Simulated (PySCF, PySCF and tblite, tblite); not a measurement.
# C₅H₈BNO: a scan of pyramidal angle, part 3 of 4

PySCF and tblite. Atoms count from 0.

## 14. Couplings, coordinate held at -39.2: B3LYP/6-31G*+pcJ-1

Job settings and geometry (Å):

```
{"job": {"kind": "j", "xc": "B3LYP", "basis": {"default": "6-31G*", "H": "pcJ-1", "B": "pcJ-1", "N": "pcJ-1"}, "nuclei": ["H", "B", "N"], "every": 2, "pop": false}, "charge": 0, "multiplicity": 1}
C      2.830396     0.754637    -1.139482
C      1.957841    -0.010195    -0.823240
B      0.803653    -0.951711    -0.427610
O     -0.021462    -0.053362     0.860299
C     -1.098781    -0.881255     1.284703
C     -0.530738     1.106203     0.206047
C     -1.554495     0.866991    -0.792302
N     -2.406383     0.744102    -1.543544
H      3.612165     1.402144    -1.418299
H     -0.031395    -1.080384    -1.264008
H      1.143332    -1.942238     0.125052
H     -1.707237    -1.220450     0.444950
H     -0.660359    -1.745323     1.780047
H     -1.725103    -0.334437     1.996589
H     -0.952359     1.788457     0.962365
H      0.331476     1.581385    -0.280559
```

What it wrote:

```text
coarse grid: 13624 points
cycle   1  E = -349.9921328896  dE =  9.638e-01  |g| = 6.322e-01  |ddm| = 3.660e+00
cycle   2  E = -349.7712430169  dE =  2.209e-01  |g| = 1.186e+00  |ddm| = 1.640e+00
cycle   3  E = -350.0798608673  dE = -3.086e-01  |g| = 2.440e-01  |ddm| = 1.081e+00
cycle   4  E = -350.0925684839  dE = -1.271e-02  |g| = 6.831e-02  |ddm| = 2.450e-01
cycle   5  E = -350.0932411719  dE = -6.727e-04  |g| = 3.867e-02  |ddm| = 7.406e-02
cycle   6  E = -350.0935570419  dE = -3.159e-04  |g| = 1.064e-02  |ddm| = 3.566e-02
cycle   7  E = -350.0935843317  dE = -2.729e-05  |g| = 4.130e-03  |ddm| = 1.091e-02
cycle   8  E = -350.0935881198  dE = -3.788e-06  |g| = 6.634e-04  |ddm| = 3.341e-03
final grid: 132424 points
cycle   9  E = -350.0600020647  dE = -6.491e-05  |g| = 7.093e-03  |ddm| = 3.483e-02
cycle  10  E = -350.0599942429  dE =  7.822e-06  |g| = 9.760e-03  |ddm| = 1.325e-02
cycle  11  E = -350.0600130116  dE = -1.877e-05  |g| = 1.557e-03  |ddm| = 7.167e-03
cycle  12  E = -350.0600135025  dE = -4.909e-07  |g| = 3.225e-04  |ddm| = 1.637e-03
cycle  13  E = -350.0600135207  dE = -1.820e-08  |g| = 1.719e-04  |ddm| = 3.658e-04
cycle  14  E = -350.0600135263  dE = -5.568e-09  |g| = 6.258e-05  |ddm| = 1.562e-04
cycle  15  E = -350.0600135272  dE = -8.483e-10  |g| = 1.261e-05  |ddm| = 4.961e-05
converged SCF energy = -350.0600135272

Indirect spin-spin couplings (Hz)
  i      j    bonds     total        FC       PSO       DSO        SD
  2 B    8 H    3      2.759     3.005     0.259    -0.559     0.055
  2 B    9 H    1    133.562   133.338    -1.087     1.022     0.289
  2 B   10 H    1    127.362   127.160    -1.022     0.924     0.301
  2 B   11 H    3      1.311     1.258    -0.187     0.262    -0.022
  2 B   12 H    3      0.581     0.563    -0.086     0.123    -0.019
  2 B   13 H    3      3.644     3.784     0.401    -0.557     0.016
  2 B   14 H    3      2.000     2.148     0.408    -0.570     0.014
  2 B   15 H    3      0.428     0.366    -0.192     0.281    -0.026
  7 N    9 H    5     -0.522    -0.662     0.245    -0.044    -0.060
  7 N   11 H    5     -0.176    -0.270     0.258    -0.068    -0.096
  7 N   14 H    3     -1.437    -1.259    -0.355     0.186    -0.008
  7 N   15 H    3     -1.589    -1.326    -0.426     0.189    -0.025
  8 H    9 H    4     -3.254    -2.845     0.845    -1.254         -
  8 H   10 H    4     -3.049    -2.628     0.890    -1.311         -
  8 H   11 H    6     -0.278     0.020     0.618    -0.915         -
  8 H   12 H    6     -0.263     0.019     0.560    -0.842         -
  8 H   13 H    6     -0.307    -0.012     0.606    -0.901         -
  8 H   14 H    6     -0.208     0.052     0.477    -0.737         -
  9 H   10 H    2     -9.501    -9.810     1.403    -1.094         -
  9 H   13 H    4     -0.412     0.013     0.965    -1.390         -
  9 H   14 H    4     -0.308     0.198     1.155    -1.660         -
  9 H   15 H    4      0.685     0.583    -0.151     0.254         -
 10 H   11 H    4      0.420     0.358    -0.025     0.087         -
 10 H   12 H    4      0.339    -0.057    -1.186     1.582         -
 10 H   13 H    4      0.254     0.695     1.035    -1.475         -
 10 H   14 H    4      2.617     3.006     1.291    -1.680         -
 10 H   15 H    4      1.080     1.214     1.006    -1.140         -
 11 H   12 H    2    -13.955   -13.398     1.735    -2.292         -
 11 H   13 H    2    -10.057    -9.523     1.711    -2.245         -
 11 H   14 H    4      0.173     0.535     0.721    -1.083         -
 11 H   15 H    4     -0.818    -0.265     1.175    -1.727         -
 12 H   13 H    2    -13.730   -13.127     1.868    -2.470         -
 12 H   14 H    4     -0.872    -0.299     1.215    -1.788         -
 12 H   15 H    4      1.667     2.260     1.500    -2.093         -
 13 H   14 H    4      0.319    -0.103    -0.968     1.390         -
 13 H   15 H    4     -0.691    -0.099     1.311    -1.904         -
 14 H   15 H    2    -18.232   -17.914     1.579    -1.896         -
```

Run time: 73 s. Hardware: 1 thread of Arm Neoverse N1, shared host; peak memory 0.95 GiB.

In short: HOMO -6.91 eV, LUMO -0.82 eV; dipole 4.42 D.

## 15. Couplings, coordinate held at 0.2: B3LYP/6-31G*+pcJ-1

Job settings and geometry (Å):

```
{"job": {"kind": "j", "xc": "B3LYP", "basis": {"default": "6-31G*", "H": "pcJ-1", "B": "pcJ-1", "N": "pcJ-1"}, "nuclei": ["H", "B", "N"], "every": 2, "pop": false}, "charge": 0, "multiplicity": 1}
C      3.071312     0.651968    -0.382276
C      2.138250    -0.089850    -0.540222
B      0.909793    -0.998081    -0.748202
O     -0.315660    -0.230425     0.175466
C     -0.874038    -0.717917     1.372857
C     -0.825216     1.002669    -0.274879
C     -2.204786     0.893816    -0.717837
N     -3.292374     0.776535    -1.046552
H      3.914060     1.266038    -0.235531
H      0.465723    -0.970532    -1.848557
H      0.987987    -2.067415    -0.245927
H     -1.957626    -0.851975     1.279489
H     -0.402991    -1.678147     1.568392
H     -0.661531    -0.032026     2.202200
H     -0.762190     1.765247     0.519173
H     -0.192456     1.310440    -1.113877
```

What it wrote:

```text
coarse grid: 13624 points
cycle   1  E = -349.9946179676  dE =  9.681e-01  |g| = 6.417e-01  |ddm| = 3.668e+00
cycle   2  E = -349.7710116810  dE =  2.236e-01  |g| = 1.199e+00  |ddm| = 1.652e+00
cycle   3  E = -350.0850105642  dE = -3.140e-01  |g| = 2.468e-01  |ddm| = 1.077e+00
cycle   4  E = -350.0980918538  dE = -1.308e-02  |g| = 6.605e-02  |ddm| = 2.455e-01
cycle   5  E = -350.0987504154  dE = -6.586e-04  |g| = 3.369e-02  |ddm| = 6.785e-02
cycle   6  E = -350.0989686330  dE = -2.182e-04  |g| = 1.055e-02  |ddm| = 3.200e-02
cycle   7  E = -350.0989959979  dE = -2.736e-05  |g| = 3.680e-03  |ddm| = 1.057e-02
cycle   8  E = -350.0989992160  dE = -3.218e-06  |g| = 5.983e-04  |ddm| = 3.125e-03
final grid: 132424 points
cycle   9  E = -350.0650119835  dE = -5.824e-05  |g| = 6.030e-03  |ddm| = 2.455e-02
cycle  10  E = -350.0650087846  dE =  3.199e-06  |g| = 7.307e-03  |ddm| = 1.128e-02
cycle  11  E = -350.0650200878  dE = -1.130e-05  |g| = 1.611e-03  |ddm| = 5.756e-03
cycle  12  E = -350.0650205443  dE = -4.565e-07  |g| = 6.567e-04  |ddm| = 1.549e-03
cycle  13  E = -350.0650206171  dE = -7.285e-08  |g| = 3.070e-04  |ddm| = 5.918e-04
cycle  14  E = -350.0650206373  dE = -2.018e-08  |g| = 4.128e-05  |ddm| = 2.526e-04
cycle  15  E = -350.0650206377  dE = -3.786e-10  |g| = 1.209e-05  |ddm| = 4.219e-05
converged SCF energy = -350.0650206377

Indirect spin-spin couplings (Hz)
  i      j    bonds     total        FC       PSO       DSO        SD
  2 B    8 H    3      2.775     3.024     0.265    -0.569     0.055
  2 B    9 H    1    126.417   126.210    -0.985     0.920     0.271
  2 B   10 H    1    125.911   125.730    -1.000     0.906     0.274
  2 B   11 H    3      0.517     0.651     0.260    -0.400     0.006
  2 B   12 H    3      1.254     1.176    -0.089     0.198    -0.031
  2 B   13 H    3      0.275     0.401     0.261    -0.396     0.009
  2 B   14 H    3      0.445     0.545     0.316    -0.429     0.012
  2 B   15 H    3      0.966     0.851    -0.199     0.351    -0.037
  7 N   14 H    3     -1.557    -1.327    -0.423     0.200    -0.006
  7 N   15 H    3     -1.570    -1.318    -0.434     0.199    -0.018
  8 H    9 H    4     -3.425    -3.001     0.894    -1.318         -
  8 H   10 H    4     -3.138    -2.708     0.887    -1.316         -
  8 H   11 H    6     -0.387    -0.057     0.643    -0.973         -
  8 H   12 H    6     -0.256     0.005     0.427    -0.687         -
  8 H   13 H    6     -0.188     0.001     0.228    -0.417         -
  9 H   10 H    2    -10.397   -10.643     1.518    -1.272         -
  9 H   11 H    4     -0.401    -0.172     0.637    -0.866         -
  9 H   14 H    4     -0.628    -0.241     1.061    -1.448         -
  9 H   15 H    4      0.189    -0.276    -1.191     1.656         -
 10 H   11 H    4     -0.228     0.019     0.522    -0.769         -
 10 H   13 H    4     -0.392    -0.102     0.667    -0.957         -
 10 H   14 H    4      0.439     0.778     1.172    -1.511         -
 10 H   15 H    4      0.502     0.599     1.034    -1.131         -
 11 H   12 H    2    -14.342   -13.731     1.836    -2.447         -
 11 H   13 H    2     -8.872    -8.341     1.831    -2.361         -
 11 H   14 H    4      0.924     1.072     0.319    -0.466         -
 11 H   15 H    4     -1.042    -0.409     1.364    -1.997         -
 12 H   13 H    2    -14.188   -13.574     1.859    -2.473         -
 12 H   14 H    4     -0.699    -0.122     1.259    -1.836         -
 12 H   15 H    4      1.060     1.640     1.480    -2.060         -
 13 H   14 H    4      0.623     0.148    -1.055     1.530         -
 13 H   15 H    4     -0.581    -0.074     1.158    -1.665         -
 14 H   15 H    2    -19.385   -19.048     1.573    -1.909         -
```

Wall time 74 s (1 thread of Arm Neoverse N1, shared host); peak memory 0.94 GiB.

Key values: HOMO -6.78 eV, LUMO -0.84 eV; dipole 4.19 D.

## 16. Couplings, coordinate held at 39.5: B3LYP/6-31G*+pcJ-1

Job settings and geometry (Å):

```
{"job": {"kind": "j", "xc": "B3LYP", "basis": {"default": "6-31G*", "H": "pcJ-1", "B": "pcJ-1", "N": "pcJ-1"}, "nuclei": ["H", "B", "N"], "every": 2, "pop": false}, "charge": 0, "multiplicity": 1}
C      2.565568     0.854790     0.293954
C      1.856850     0.017131    -0.199467
B      0.927302    -1.042624    -0.827387
O     -0.689407    -0.671939    -0.276739
C     -0.640140    -0.733782     1.147432
C     -0.892292     0.681432    -0.681838
C     -2.196289     1.172753    -0.288308
N     -3.224652     1.553277     0.032494
H      3.209370     1.572194     0.717162
H      0.820693    -0.959515    -2.006711
H      1.090910    -2.141130    -0.417190
H     -1.591345    -0.393847     1.566165
H     -0.478580    -1.776289     1.414349
H      0.182538    -0.130167     1.538309
H     -0.106563     1.331531    -0.267555
H     -0.821769     0.701671    -1.775049
```

What it wrote:

```text
coarse grid: 13624 points
cycle   1  E = -349.9985532861  dE =  9.694e-01  |g| = 6.248e-01  |ddm| = 3.679e+00
cycle   2  E = -349.7807171501  dE =  2.178e-01  |g| = 1.176e+00  |ddm| = 1.634e+00
cycle   3  E = -350.0843142427  dE = -3.036e-01  |g| = 2.372e-01  |ddm| = 1.093e+00
cycle   4  E = -350.0962781017  dE = -1.196e-02  |g| = 6.608e-02  |ddm| = 2.328e-01
cycle   5  E = -350.0969554783  dE = -6.774e-04  |g| = 3.362e-02  |ddm| = 6.786e-02
cycle   6  E = -350.0971779168  dE = -2.224e-04  |g| = 1.048e-02  |ddm| = 3.192e-02
cycle   7  E = -350.0972046268  dE = -2.671e-05  |g| = 4.000e-03  |ddm| = 1.075e-02
cycle   8  E = -350.0972082886  dE = -3.662e-06  |g| = 6.772e-04  |ddm| = 3.398e-03
final grid: 132424 points
cycle   9  E = -350.0638143338  dE = -6.648e-05  |g| = 7.197e-03  |ddm| = 3.734e-02
cycle  10  E = -350.0638051796  dE =  9.154e-06  |g| = 1.018e-02  |ddm| = 1.390e-02
cycle  11  E = -350.0638255357  dE = -2.036e-05  |g| = 1.567e-03  |ddm| = 7.479e-03
cycle  12  E = -350.0638260324  dE = -4.966e-07  |g| = 3.967e-04  |ddm| = 1.592e-03
cycle  13  E = -350.0638260479  dE = -1.548e-08  |g| = 3.130e-04  |ddm| = 5.098e-04
cycle  14  E = -350.0638260703  dE = -2.246e-08  |g| = 5.246e-05  |ddm| = 2.507e-04
cycle  15  E = -350.0638260710  dE = -6.412e-10  |g| = 1.468e-05  |ddm| = 4.771e-05
converged SCF energy = -350.0638260710

Indirect spin-spin couplings (Hz)
  i      j    bonds     total        FC       PSO       DSO        SD
  2 B    8 H    3      2.708     2.960     0.256    -0.564     0.056
  2 B    9 H    1    124.954   124.729    -0.974     0.931     0.266
  2 B   10 H    1    127.159   126.929    -0.985     0.924     0.290
  2 B   11 H    3      2.885     3.035     0.408    -0.576     0.018
  2 B   12 H    3      0.483     0.462    -0.058     0.106    -0.026
  2 B   13 H    3      1.157     1.130    -0.149     0.196    -0.020
  2 B   14 H    3      0.755     0.723    -0.146     0.200    -0.022
  2 B   15 H    3      0.439     0.380    -0.132     0.226    -0.035
  7 N   14 H    3     -1.640    -1.391    -0.408     0.188    -0.029
  7 N   15 H    3     -1.508    -1.288    -0.407     0.199    -0.012
  8 H    9 H    4     -3.305    -2.884     0.901    -1.322         -
  8 H   10 H    4     -3.290    -2.868     0.905    -1.327         -
  8 H   11 H    6     -0.268     0.027     0.521    -0.816         -
  8 H   12 H    6     -0.286     0.039     0.556    -0.882         -
  8 H   15 H    6     -0.243     0.052     0.494    -0.789         -
  9 H   10 H    2    -11.755   -12.002     1.469    -1.223         -
  9 H   11 H    4      2.720     3.126     1.290    -1.696         -
  9 H   12 H    4      0.366     0.524     0.984    -1.143         -
  9 H   14 H    4      0.268     0.237     0.174    -0.143         -
 10 H   11 H    4      0.339     0.781     1.027    -1.469         -
 10 H   12 H    4      0.359    -0.049    -1.212     1.620         -
 10 H   13 H    4      0.455     0.421     0.037    -0.004         -
 10 H   14 H    4      0.154     0.310     1.021    -1.177         -
 10 H   15 H    4      0.574     0.677     0.982    -1.085         -
 11 H   12 H    2    -13.919   -13.360     1.796    -2.355         -
 11 H   13 H    2     -9.761    -9.270     1.671    -2.162         -
 11 H   14 H    4      0.615     0.746     0.260    -0.391         -
 11 H   15 H    4     -0.655    -0.019     1.341    -1.978         -
 12 H   13 H    2    -14.023   -13.513     1.685    -2.195         -
 12 H   14 H    4     -0.740    -0.183     1.218    -1.774         -
 12 H   15 H    4      2.048     2.652     1.532    -2.136         -
 13 H   14 H    4      0.571    -0.072    -1.556     2.199         -
 13 H   15 H    4     -0.705    -0.184     1.211    -1.731         -
 14 H   15 H    2    -19.457   -19.218     1.440    -1.679         -
```

It took 75 s on 1 thread of Arm Neoverse N1, shared host; peak memory 0.95 GiB.

In short: HOMO -7.17 eV, LUMO -0.91 eV; dipole 1.68 D.

## 17. Couplings, coordinate held at -23.7: B3LYP/6-31G*+pcJ-1

Job settings and geometry (Å):

```
{"job": {"kind": "j", "xc": "B3LYP", "basis": {"default": "6-31G*", "H": "pcJ-1", "B": "pcJ-1", "N": "pcJ-1"}, "nuclei": ["H", "B", "N"], "every": 2, "pop": false}, "charge": 0, "multiplicity": 1}
C      2.836372     0.798500    -1.059878
C      1.986592    -0.007842    -0.788224
B      0.873814    -1.023261    -0.449017
O     -0.135023    -0.155812     0.601424
C     -1.122600    -0.889924     1.295616
C     -0.562836     1.100100     0.110260
C     -1.683132     1.014124    -0.807558
N     -2.586532     0.935966    -1.502026
H      3.600473     1.481752    -1.299149
H      0.188796    -1.319776    -1.377483
H      1.231039    -1.926652     0.231296
H     -1.941256    -1.199320     0.637460
H     -0.631509    -1.774713     1.694956
H     -1.523030    -0.287199     2.116451
H     -0.846401     1.750743     0.951432
H      0.307469     1.519058    -0.414011
```

What it wrote:

```text
coarse grid: 13624 points
cycle   1  E = -349.9982830718  dE =  9.846e-01  |g| = 6.337e-01  |ddm| = 3.663e+00
cycle   2  E = -349.7769056807  dE =  2.214e-01  |g| = 1.187e+00  |ddm| = 1.634e+00
cycle   3  E = -350.0877564148  dE = -3.109e-01  |g| = 2.430e-01  |ddm| = 1.077e+00
cycle   4  E = -350.1003912679  dE = -1.263e-02  |g| = 6.718e-02  |ddm| = 2.384e-01
cycle   5  E = -350.1010550707  dE = -6.638e-04  |g| = 3.663e-02  |ddm| = 7.206e-02
cycle   6  E = -350.1013289412  dE = -2.739e-04  |g| = 1.092e-02  |ddm| = 3.388e-02
cycle   7  E = -350.1013583133  dE = -2.937e-05  |g| = 3.730e-03  |ddm| = 1.072e-02
cycle   8  E = -350.1013614462  dE = -3.133e-06  |g| = 6.329e-04  |ddm| = 3.065e-03
final grid: 132424 points
cycle   9  E = -350.0680233608  dE = -5.764e-05  |g| = 6.520e-03  |ddm| = 2.452e-02
cycle  10  E = -350.0680182761  dE =  5.085e-06  |g| = 8.460e-03  |ddm| = 1.173e-02
cycle  11  E = -350.0680326135  dE = -1.434e-05  |g| = 1.697e-03  |ddm| = 6.280e-03
cycle  12  E = -350.0680331346  dE = -5.210e-07  |g| = 6.481e-04  |ddm| = 1.659e-03
cycle  13  E = -350.0680331968  dE = -6.225e-08  |g| = 3.417e-04  |ddm| = 6.119e-04
cycle  14  E = -350.0680332223  dE = -2.546e-08  |g| = 3.944e-05  |ddm| = 2.835e-04
cycle  15  E = -350.0680332226  dE = -3.623e-10  |g| = 8.993e-06  |ddm| = 3.859e-05
converged SCF energy = -350.0680332226

Indirect spin-spin couplings (Hz)
  i      j    bonds     total        FC       PSO       DSO        SD
  2 B    8 H    3      2.804     3.033     0.273    -0.560     0.058
  2 B    9 H    1    125.112   124.835    -0.952     0.976     0.252
  2 B   10 H    1    123.204   122.954    -0.954     0.949     0.254
  2 B   11 H    3      0.228     0.262     0.024    -0.048    -0.009
  2 B   12 H    3      0.991     0.927    -0.090     0.169    -0.015
  2 B   13 H    3      3.018     3.165     0.399    -0.570     0.024
  2 B   14 H    3      1.638     1.773     0.407    -0.563     0.021
  2 B   15 H    3      0.623     0.538    -0.152     0.261    -0.024
  7 N    9 H    5     -0.205    -0.276     0.115    -0.013    -0.031
  7 N   11 H    5     -0.152    -0.231     0.198    -0.052    -0.067
  7 N   14 H    3     -1.533    -1.327    -0.399     0.196    -0.003
  7 N   15 H    3     -1.643    -1.348    -0.451     0.191    -0.035
  8 H    9 H    4     -3.365    -2.950     0.873    -1.289         -
  8 H   10 H    4     -3.122    -2.696     0.881    -1.308         -
  8 H   11 H    6     -0.312    -0.004     0.633    -0.941         -
  8 H   12 H    6     -0.259     0.018     0.551    -0.828         -
  8 H   13 H    6     -0.298    -0.020     0.544    -0.822         -
  8 H   14 H    6     -0.182     0.053     0.418    -0.652         -
  9 H   10 H    2    -10.039   -10.317     1.450    -1.172         -
  9 H   13 H    4     -0.882    -0.440     1.137    -1.578         -
  9 H   14 H    4     -1.153    -0.690     1.218    -1.681         -
  9 H   15 H    4      0.445     0.347    -0.055     0.153         -
 10 H   14 H    4      1.054     1.410     1.175    -1.532         -
 10 H   15 H    4      1.019     1.150     0.970    -1.101         -
 11 H   12 H    2    -13.764   -13.184     1.808    -2.388         -
 11 H   13 H    2    -10.043    -9.496     1.793    -2.340         -
 11 H   14 H    4      0.424     0.740     0.649    -0.965         -
 11 H   15 H    4     -1.126    -0.545     1.271    -1.852         -
 12 H   13 H    2    -14.092   -13.450     1.884    -2.525         -
 12 H   14 H    4     -0.629    -0.083     1.173    -1.719         -
 12 H   15 H    4      0.886     1.452     1.457    -2.023         -
 13 H   14 H    4      0.393    -0.098    -1.082     1.572         -
 13 H   15 H    4     -0.546    -0.005     1.235    -1.776         -
 14 H   15 H    2    -18.523   -18.192     1.590    -1.921         -
```

Wall time 76 s (1 thread of Arm Neoverse N1, shared host); peak memory 0.94 GiB.

This run: HOMO -6.85 eV, LUMO -0.78 eV; dipole 4.69 D.

(Part 3 of 4 ends here.)
